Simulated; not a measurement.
# La3ScN4: the band gap up the ladder of functionals

One table from this session's results is given with a row withheld; the runs are named, their logs left out.

The runs shown are made with an electronic-structure code. PAW datasets, plane waves. These are computed values for a spin-unpolarised cell that may be hypothetical; none is a measurement.

**The system as given**

The cell was relaxed beforehand with r2SCAN.

The symmetry is P3m1 (No. 156, trigonal); conventional cell a = 4.002 Å, c = 11.579 Å, 20.08 Å³ an atom. Sc has 4 N at 2.00–2.33 Å; La has 4 N at 2.39–2.51 Å; La has 4 N at 2.38–2.54 Å; La has 4 N at 2.39–2.49 Å; N has 1 Sc at 2.00 Å and 3 La at 2.38 Å.

Coordinates:

```
CELL_PARAMETERS angstrom
4.00208 0.00000 0.00000
-2.00104 3.46591 0.00000
0.00000 0.00000 11.57901
ATOMIC_POSITIONS crystal
Sc 0.33333 0.66667 0.99690
La 0.33333 0.66667 0.49061
La 0.66667 0.33333 0.21766
La 0.66667 0.33333 0.75829
N 0.33333 0.66667 0.16998
N 0.33333 0.66667 0.70697
N 0.66667 0.33333 0.43666
N 0.66667 0.33333 0.97293
```

The first run:

input.yaml reads:

```yaml
crystal:
  lattice:
    - [4.0020845911, 0.0, 0.0]
    - [-2.0010422956, 3.465906924, 0.0]
    - [0.0, 0.0, 11.5790149885]
  atoms:
    - { symbol: Sc, position: [0.3333333333, 0.6666666667, -0.0031030508] }
    - { symbol: La, position: [0.3333333333, 0.6666666667, 0.4906060479] }
    - { symbol: La, position: [0.6666666667, 0.3333333333, 0.2176623566] }
    - { symbol: La, position: [0.6666666667, 0.3333333333, 0.758292587] }
    - { symbol: "N", position: [0.3333333333, 0.6666666667, 0.1699825702] }
    - { symbol: "N", position: [0.3333333333, 0.6666666667, 0.706969625] }
    - { symbol: "N", position: [0.6666666667, 0.3333333333, 0.4366624981] }
    - { symbol: "N", position: [0.6666666667, 0.3333333333, 0.9729273659] }
kpoints:
  mp_grid: { grid: [12, 12, 2] }
  band_path:
    path:
      - [[0.0, 0.0, 0.0], [0.5, 2.380573445153e-17, -2.323295763091e-18], [0.3333333333333, 0.3333333333333, -1.54886384206e-18], [0.0, 0.0, 0.0], [-2.47917274006e-35, 1.762334637264e-35, 0.5], [0.5, 2.387489157188e-17, 0.5], [0.3333333333333, 0.3333333333333, 0.5], [-2.47917274006e-35, 1.762334637264e-35, 0.5]]
      - [[0.5, 2.387489157188e-17, 0.5], [0.5, 2.380573445153e-17, -2.323295763091e-18]]
      - [[0.3333333333333, 0.3333333333333, 0.5], [0.3333333333333, 0.3333333333333, -1.54886384206e-18]]
    npoints: 10
hamiltonian:
  xc: pbe
scf:
  occupations: { method: fermi_dirac, width: 0.02 }
  n_extra_bands: 6
output:
  forces: true
  stress: true
  eigenvalues: true
  write_density: true
  write_potential: true
  elf: true
  volumetric_format: npy
```

Run with:

```sh
$ dft run input.yaml --threads 4 --pin off --max-ram 6451MiB --backend cpu --events-out ev --progress --plain --runs-dir out
```

Among the steps run: PBE bands along the symmetry lines; Single point with r2SCAN; Single point with HSE06; Single point with PBE+SOC; PBE0 at the same geometry.

One of the session's tables, all rows but one given; the rest of the session is left out.

| level | gap (eV) |
| --- | --- |
| PBE | 1.35 |
| r2SCAN | 1.69 |
| HSE06 | 2.39 |
| PBE+SOC | ? |
| PBE0 | 3.08 |

Q: Estimate the row for PBE+SOC from the others.

**Answer.** gap (eV): 1.34. In the column «gap (eV)» it is the lowest.

Meshes: PBE 12×12×2, r2SCAN 12×12×2, HSE06 6×6×2, PBE+SOC 12×12×2, PBE0 6×6×2

In words: The gap runs from 1.34 eV (PBE+SOC) to 3.08 eV (PBE0). Against HSE06, PBE is short by 1.04 eV, at 57 % of it, and r2SCAN 71 %. PBE0 lies 0.69 eV above HSE06, which differs from it by screening the long-range exchange.

To keep in mind: Warnings in the runs' records: stress scf threshold loose, stress exchange threshold loose.

Timing: 5 timed runs behind this (inputs of 8 atoms) took 15 s to 2.9 min of wall time each (median 78 s), on 4 threads of Arm Neoverse V2. For example: PBE band structure, 15 s; r2SCAN single point, 17 s; PBE0 single point, 2.9 min; HSE06 single point, 2.9 min. The times give a sense of scale, and aren't a controlled comparison. The hosts were shared with other jobs. The program was a development build.
